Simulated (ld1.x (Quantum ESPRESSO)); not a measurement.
# A TM potential for Os, from input to tests

Do these settings give a usable potential? It is generated, then checked for transferability, scattering, ghosts and hardness.

The numbers are computed with ld1.x (Quantum ESPRESSO) 7.5 (PBE, scalar-relativistic, spin-unpolarised reference atom).

### 1 The atom and the settings

Typed settings, in words:

- element: osmium (Os, Z = 76)
- type: norm-conserving Troullier–Martins (Kleinman–Bylander form)
- frozen core: [Xe] 4f14
- valence charge: 8
- reference configuration: 5d6 6s1 6p0 (charge +1)
- partial waves: 6s (bound): rc 2.05 bohr; 6p (bound, empty): rc 2.70 bohr; 5d (bound): rc 1.65 bohr
- local potential: the d channel
- core correction: a·sin(br)/r model core inside 0.75 bohr

The outer shells as boxes (Hund's rule for the drawing; the calculation is spin-unpolarised):

```
[Xe] core
4f [↑↓][↑↓][↑↓][↑↓][↑↓][↑↓][↑↓]
5d [↑↓][↑ ][↑ ][↑ ][↑ ]
6s [↑ ]
6p [  ][  ][  ]
```

An earlier all-electron run gives the scale for the radii.

All-electron outer shells of the reference configuration (PBE, scalar-relativistic, ld1.x):

```json
{"shell": "4f", "level (eV)": "-60.01", "outermost node (bohr)": "–", "outermost maximum (bohr)": "0.40"}
{"shell": "5p", "level (eV)": "-58.92", "outermost node (bohr)": "0.55", "outermost maximum (bohr)": "1.03"}
{"shell": "5d", "level (eV)": "-14.14", "outermost node (bohr)": "0.60", "outermost maximum (bohr)": "1.36"}
{"shell": "6s", "level (eV)": "-13.14", "outermost node (bohr)": "1.20", "outermost maximum (bohr)": "2.39"}
{"shell": "6p", "level (eV)": "-7.10", "outermost node (bohr)": "1.42", "outermost maximum (bohr)": "3.14"}
```

### 2 Generation

Os.in reads:

```
 &input
   title='Os', zed=76., rel=1, dft='PBE', iswitch=3,
   config='[Xe] 4f14 5d6 6s1 6p0',
   nld=3, rlderiv=2.95, eminld=-3.0, emaxld=5.0, deld=0.02
 /
 &inputp
   pseudotype=2, tm=.true., lloc=2,
   nlcc=.true., rcore=0.75,
   file_pseudopw='Os.UPF', file_wfcaegen='ae.wfc', file_wfcncgen='nc.wfc', file_beta='beta', file_chi='chi'
 /
3
6S  1  0   1.00   0.00  2.05  2.05  0.0
6P  2  1   0.00   0.00  2.70  2.70  0.0
5D  3  2   6.00   0.00  1.65  1.65  0.0
 &test
   configts(1)='5d6 6s1 6p0'
 /
```

On the command line:

```bash
$ ld1.x < Os.in > Os.out
```

What the program wrote to Os.out (without the banner and most projector matrices):

```text
     Program LD1 v.7.5
     --------------------------- All-electron run ----------------------------

     Os
     scalar relativistic calculation

     atomic number is 76.00
     dft =PBE   lsd =0 sic =0 latt =0  beta=0.20 tr2=1.0E-14
     Exchange-correlation= PBE
                           (   1   4   3   4   0   0   0)
     mesh =1275 r(mesh) =  98.91557 a.u. xmin = -7.00 dx = 0.01250
     1 Ry =  13.60569312 eV, c = 137.03599908

     n l     nl                  e(Ry)          e(Ha)          e(eV)
     1 0     1S 1( 2.00)     -5430.7402     -2715.3701    -73888.9840
     2 0     2S 1( 2.00)      -946.2882      -473.1441    -12874.9073
     2 1     2P 1( 6.00)      -823.9496      -411.9748    -11210.4049
     3 0     3S 1( 2.00)      -220.6687      -110.3344     -3002.3509
     3 1     3P 1( 6.00)      -184.7539       -92.3770     -2513.7053
     4 0     4S 1( 2.00)       -47.0356       -23.5178      -639.9514
     4 1     4P 1( 6.00)       -35.2584       -17.6292      -479.7144
     3 2     3D 1(10.00)      -144.6672       -72.3336     -1968.2973
     5 0     5S 1( 2.00)        -7.3205        -3.6602       -99.6004
     5 1     5P 1( 6.00)        -4.3304        -2.1652       -58.9175
     4 2     4D 1(10.00)       -20.6452       -10.3226      -280.8925
     4 3     4F 1(14.00)        -4.4107        -2.2053       -60.0103
     5 2     5D 1( 6.00)        -1.0392        -0.5196       -14.1384
     6 0     6S 1( 1.00)        -0.9659        -0.4829       -13.1411
     6 1     6P 1( 0.00)        -0.5217        -0.2609        -7.0988

     final scf error:  9.2E-15 reached in  27 iterations

     Etot =  -34507.012330 Ry,  -17253.506165 Ha, -469491.820349 eV

     Ekin =   38256.155315 Ry,   19128.077657 Ha,  520501.509279 eV
     Encl =  -85486.876875 Ry,  -42743.438438 Ha,-1163108.212810 eV
     Eh   =   13399.622669 Ry,    6699.811334 Ha,  182311.153996 eV
     Exc  =    -675.913438 Ry,    -337.956719 Ha,   -9196.270814 eV

     normalization and overlap integrals

     s(1S/1S) =  1.000000  <r> =   0.0177  <r2> =    0.0004  r(max) =   0.0110
     s(2S/2S) =  1.000000  <r> =   0.0749  <r2> =    0.0066  r(max) =   0.0636
     s(2P/2P) =  1.000000  <r> =   0.0673  <r2> =    0.0055  r(max) =   0.0520
     s(3S/3S) =  1.000000  <r> =   0.1939  <r2> =    0.0430  r(max) =   0.1794
     s(3P/3P) =  1.000000  <r> =   0.1945  <r2> =    0.0439  r(max) =   0.1772
     s(4S/4S) =  1.000000  <r> =   0.4318  <r2> =    0.2104  r(max) =   0.4042
     s(4P/4P) =  1.000000  <r> =   0.4594  <r2> =    0.2400  r(max) =   0.4250
     s(3D/3D) =  1.000000  <r> =   0.1762  <r2> =    0.0364  r(max) =   0.1450
     s(5S/5S) =  1.000000  <r> =   1.0062  <r2> =    1.1368  r(max) =   0.9110
     s(5P/5P) =  1.000000  <r> =   1.1696  <r2> =    1.5493  r(max) =   1.0323
     s(4D/4D) =  1.000000  <r> =   0.4890  <r2> =    0.2767  r(max) =   0.4357
     s(4F/4F) =  1.000000  <r> =   0.5566  <r2> =    0.3823  r(max) =   0.4042
     s(5D/5D) =  1.000000  <r> =   1.7542  <r2> =    3.6577  r(max) =   1.3590
     s(6S/6S) =  1.000000  <r> =   2.7802  <r2> =    8.7366  r(max) =   2.3852
     s(6P/6P) =  1.000000  <r> =   3.7288  <r2> =   15.8062  r(max) =   3.1401

     ------------------------ End of All-electron run ------------------------

     --------------------- Generating NC pseudopotential ---------------------

      Generating local pot.: lloc=2, matching radius rcloc =   1.6500

      Computing core charge for nlcc:

       r > 0.76 : true rho core
       r < 0.76 : rho core = a sin(br)/r    a=  55.52  b=   3.28

      Integrated core pseudo-charge :  24.01

      Wfc   6S  rcut= 2.053  Using Troullier-Martins method

      Wfc   6P  rcut= 2.703  Using Troullier-Martins method

     ------------------- End of pseudopotential generation -------------------

     [... the all-electron block is printed once more ...]


     Computing logarithmic derivative in   2.96844
     Computing logarithmic derivative in   2.96844
     Computing the partial wave expansion
     R is outside the sphere for l=    0 j= 0.00
     R is outside the sphere for l=    1 j= 0.00
       no projector for channel:   2

     ---------------------- Testing the pseudopotential ----------------------

     Os
     scalar relativistic calculation

     atomic number is 76.00   valence charge is  8.00
     dft =PBE   lsd =0 sic =0 latt =0  beta=0.20 tr2=1.0E-14
     mesh =1275 r(mesh) =  98.91557 xmin = -7.00 dx = 0.01250

     n l     nl             e AE (Ry)        e PS (Ry)    De AE-PS (Ry)
     3 2     5D   1( 6.00)       -1.03916       -1.03916        0.00000
     1 0     6S   1( 1.00)       -0.96585       -0.96585        0.00000
     2 1     6P   1( 0.00)       -0.52175       -0.52175       -0.00000

     eps = 1.3E-15  iter =  9

     Etot =  -34507.012330 Ry,  -17253.506165 Ha, -469491.820349 eV
     Etotps =   -89.271813 Ry,     -44.635907 Ha,   -1214.604898 eV

     Ekin =      24.728265 Ry,      12.364132 Ha,     336.445178 eV
     Encl =     -70.270722 Ry,     -35.135361 Ha,    -956.081873 eV
     Ehrt =      23.436758 Ry,      11.718379 Ha,     318.873342 eV
     Ecxc =     -67.840482 Ry,     -33.920241 Ha,    -923.016778 eV
     (Ecc =     -59.428712 Ry,     -29.714356 Ha,    -808.568820 eV)
     Epseu=       0.674367 Ry,       0.337184 Ha,       9.175233 eV

     ---------------------- End of pseudopotential test ----------------------
```

It took 1.8 s on 1 thread of Neoverse-V1, shared host. This counts the later configuration tests of the new file too.

All-electron and pseudo partial waves u(r) = r·R(r), from the program's wave files:

```csv
r (bohr),6s AE,6s PS
0.135,-0.1453,0.0252
0.270,0.1413,0.0505
0.405,0.1628,0.0758
0.540,-0.0880,0.1012
0.675,-0.2842,0.1272
0.810,-0.3366,0.1547
0.945,-0.2725,0.1850
1.080,-0.1415,0.2204
1.215,0.0153,0.2635
1.350,0.1712,0.3167
1.485,0.3113,0.3808
1.620,0.4291,0.4535
1.755,0.5225,0.5276
1.890,0.5928,0.5931
2.025,0.6421,0.6421
2.160,0.6731,0.6731
2.295,0.6888,0.6888
2.430,0.6916,0.6916
2.565,0.6843,0.6843
2.700,0.6689,0.6689
2.835,0.6473,0.6473
2.970,0.6211,0.6211
3.105,0.5918,0.5918
3.240,0.5604,0.5604
3.375,0.5278,0.5278
3.510,0.4948,0.4948
```

(Part 1 of 2 ends here.)
